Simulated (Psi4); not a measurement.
**SnS (SMILES [S][Sn]): B3LYP/def2-TZVP (core potential)**

What is the energy change on altering one bond length of SnS at B3LYP/def2-TZVP (core potential)? 

Program for the calculation: Psi4 1.11.

28 further runs of the same task are left out: 25 that didn't finish, 3 set aside as unsound or not needed.

### 1 The molecule

SnS has 2 atoms, charge 0, and is taken as a singlet. As SMILES, `[S][Sn]`. The bond length is the measured one.

Bond lengths: S1–Sn2 2.209 Å.

### 2 Energy and gradient at B3LYP/def2-TZVP (core potential)

File calc.py:

```python
import psi4

psi4.set_memory(1600000000)
psi4.set_num_threads(1)
psi4.core.set_output_file('ssn.out', False)

molecule = psi4.geometry("""
0 1
S      0.000000     0.000000     0.000000
Sn     0.000000     0.000000     2.209026
symmetry c1
""")

options = {'basis': 'def2-TZVP', 'puream': True, 'e_convergence': 1e-09, 'd_convergence': 1e-08, 'scf_type': 'pk', 'dft_radial_points': 99, 'dft_spherical_points': 590}
psi4.set_options(options)

E, wfn = psi4.gradient('B3LYP', return_wfn=True)
psi4.oeprop(wfn, 'MULLIKEN_CHARGES', 'QUADRUPOLE', 'LOWDIN_CHARGES')
print('gradient / Eh bohr^-1')
print(E.np.round(6))
print(f'energy = {wfn.energy():.10f} Eh')
```

On the command line:

```console
$ python calc.py
```

ssn.out:

```text
[...]
    !!!  WARNING: ECP capability is in beta. Please check occupations closely.  !!!
[...]
  Running in c1 symmetry.
[...]
  Nuclear repulsion =   84.322401889267027
[...]
  Multiplicity = 1
[...]
  Nalpha       = 19
  Nbeta        = 19
[...]
    Number of basis functions: 87
[...]
 WARNING: Atomic UHF is not converging! Try casting from a smaller basis or call Rob at CCMST.
   -------------------------
[...]
   @RKS iter   1:  -612.40606231160416   -1.10478e+00   8.73048e-03 ADIIS/DIIS
[...]
   @RKS iter  12:  -612.64253962346959   -1.93268e-12   2.25038e-09 DIIS
[...]
    Orbital Energies [Eh]
    ---------------------
    Doubly Occupied:
       1A    -88.830827     2A     -7.907493     3A     -5.866626
       4A     -5.866537     5A     -5.866537     6A     -5.118306
       7A     -3.461023     8A     -3.461023     9A     -3.451374
      10A     -1.043320    11A     -1.043320    12A     -1.039516
      13A     -1.035538    14A     -1.035538    15A     -0.667811
      16A     -0.433640    17A     -0.265068    18A     -0.260782
      19A     -0.260782
[...]
  @RKS Final Energy:  -612.64253962346959
   => Energetics <=
    Nuclear Repulsion Energy =             84.3224018892670273
    One-Electron Energy =               -1095.0232201204594276
    Two-Electron Energy =                 433.4672342492004304
    DFT Exchange-Correlation Energy =     -35.4089556414775899
    Empirical Dispersion Energy =           0.0000000000000000
    VV10 Nonlocal Energy =                  0.0000000000000000
    Total Energy =                       -612.6425396234697018
[...]
  -Total Gradient:
     Atom            X                  Y                   Z
    ------   -----------------  -----------------  -----------------
       1        0.000000000143    -0.000000000045     0.005997932032
       2       -0.000000000144     0.000000000045    -0.005998119863
[...]
 Multipole Moments:
 ------------------------------------------------------------------------------------
     Multipole            Electronic (a.u.)      Nuclear  (a.u.)        Total (a.u.)
 ------------------------------------------------------------------------------------
 L = 1.  Multiply by 2.5417464519 to convert [e a0] to [Debye]
 Dipole X            :         -0.0000000            0.0000000           -0.0000000
 Dipole Y            :          0.0000000            0.0000000            0.0000000
 Dipole Z            :         34.7178147          -33.3971580            1.3206567
 Magnitude           :                                                    1.3206567
 L = 2.  Multiply by 1.3450342976 to convert [e a0^2] to [Debye ang]
 Quadrupole XX       :        -27.0091455            0.0000000          -27.0091455
 Quadrupole XY       :         -0.0000000            0.0000000           -0.0000000
[...]
  Mulliken Charges: (a.u.)
   Center  Symbol    Alpha    Beta     Spin     Total
       1     S     8.23429  8.23429  0.00000 -0.46857
       2    SN    10.76571 10.76571  0.00000  0.46857
   Total alpha = 19.00000, Total beta = 19.00000, Total charge =  0.00000
  Lowdin Charges: (a.u.)
   Center  Symbol    Alpha    Beta     Spin     Total
       1     S     8.03666  8.03666  0.00000 -0.07333
       2    SN    10.96334 10.96334  0.00000  0.07333
  Total alpha = 19.00000, Total beta = 19.00000, Total charge =  0.00000
```

The script printed:

```text
gradient / Eh bohr^-1
[[ 0.       -0.        0.005998]
 [-0.        0.       -0.005998]]
energy = -612.6425396235 Eh
```

It took 8.7 s on 1 thread of Intel Xeon 6975P-C (Granite Rapids), shared host; peak memory 0.56 GiB.

### 3 The distorted shape

File ssn.inp:

```
memory 1.6 GB

molecule m {
  0 1
  S      0.000000     0.000000    -2.650874
  Sn     0.000000     0.000000     2.209026
  symmetry c1
}

set {
  basis                def2-TZVP
  puream               true
  e_convergence        1e-09
  d_convergence        1e-08
  scf_type             pk
  dft_radial_points    99
  dft_spherical_points 590
}

e, wfn = gradient("b3lyp", return_wfn=True)
oeprop(wfn, "LOWDIN_CHARGES", "WIBERG_LOWDIN_INDICES", "QUADRUPOLE", title="B3LYP")
```

On the command line:

```console
$ psi4 ssn.inp ssn.out -n 1
```

ssn.out:

```text
[...]
    !!!  WARNING: ECP capability is in beta. Please check occupations closely.  !!!
[...]
  Running in c1 symmetry.
[...]
  Nuclear repulsion =   38.328026946200545
[...]
  Multiplicity = 1
[...]
  Nalpha       = 19
  Nbeta        = 19
[...]
    Number of basis functions: 87
[...]
 WARNING: Atomic UHF is not converging! Try casting from a smaller basis or call Rob at CCMST.
   -------------------------
[...]
   @RKS iter   1:  -611.75726540289304   -8.15910e-01   1.00461e-02 DIIS/ADIIS
[...]
   @RKS iter  33:  -612.40092169112108   -8.75389e-12   7.00242e-09 DIIS
[...]
    Orbital Energies [Eh]
    ---------------------
    Doubly Occupied:
       1A    -88.826261     2A     -7.897273     3A     -5.860566
       4A     -5.854770     5A     -5.854770     6A     -5.182865
       7A     -3.523748     8A     -3.523748     9A     -3.518260
      10A     -1.104259    11A     -1.104259    12A     -1.099294
      13A     -1.099294    14A     -1.097623    15A     -0.599325
      16A     -0.488318    17A     -0.203713    18A     -0.198352
      19A     -0.198352
[...]
  @RKS Final Energy:  -612.40092169112108
   => Energetics <=
    Nuclear Repulsion Energy =             38.3280269462005450
    One-Electron Energy =               -1002.0110810399407910
    Two-Electron Energy =                 386.5354073194498028
    DFT Exchange-Correlation Energy =     -35.2532749168306978
    Empirical Dispersion Energy =           0.0000000000000000
    VV10 Nonlocal Energy =                  0.0000000000000000
    Total Energy =                       -612.4009216911211979
[...]
  -Total Gradient:
     Atom            X                  Y                   Z
    ------   -----------------  -----------------  -----------------
       1        0.000000004666    -0.000000012523    -0.016525251328
       2       -0.000000004666     0.000000012524     0.016527784356
[...]
 Multipole Moments:
 ------------------------------------------------------------------------------------
     Multipole            Electronic (a.u.)      Nuclear  (a.u.)        Total (a.u.)
 ------------------------------------------------------------------------------------
 L = 1.  Multiply by 2.5417464519 to convert [e a0] to [Debye]
 Dipole X            :          0.0000000            0.0000000            0.0000000
 Dipole Y            :         -0.0000003            0.0000000           -0.0000003
 Dipole Z            :         76.9298025          -73.4743947            3.4554078
 Magnitude           :                                                    3.4554078
 L = 2.  Multiply by 1.3450342976 to convert [e a0^2] to [Debye ang]
 Quadrupole XX       :        -28.3795613            0.0000000          -28.3795613
 Quadrupole XY       :          0.0000001            0.0000000            0.0000001
[...]
```

Wall time 10 s (1 thread of Intel Xeon 6975P-C (Granite Rapids), shared host); peak memory 0.52 GiB.

### 4 Summary of results

At B3LYP/def2-TZVP (core potential):

| quantity | value |
| --- | --- |
| first shape: total energy | -612.64254 Eh |
| first shape: dipole moment | 3.36 D |
| first shape: HOMO energy | -7.10 eV |
| first shape: LUMO energy | -2.69 eV |
| first shape: HOMO–LUMO gap | 4.41 eV |
| first shape: largest force on an atom | 0.308 eV/Å |
| distorted shape: total energy | -612.40092 Eh |
| distorted shape: dipole moment | 8.78 D |
| distorted shape: HOMO energy | -5.40 eV |
| distorted shape: LUMO energy | -4.73 eV |
| distorted shape: HOMO–LUMO gap | 0.67 eV |
| distorted shape: largest force on an atom | 0.850 eV/Å |
| energy change with the S1–Sn2 bond stretched from 2.209 to 4.860 Å | 6.575 eV |

One bond (distorted shape) is far stretched, which a spin-restricted single reference describes badly; a broken-symmetry solution may lie lower. With the S1–Sn2 bond stretched from 2.209 to 4.860 Å the energy rises by 6.57 eV (634 kJ/mol). The first shape isn't relaxed at this level, so the change isn't measured from a minimum. A restricted reference can't describe the breaking bond well at this length. The largest force (first shape) is 0.31 eV/Å: the shape isn't a stationary point for this species at this level.
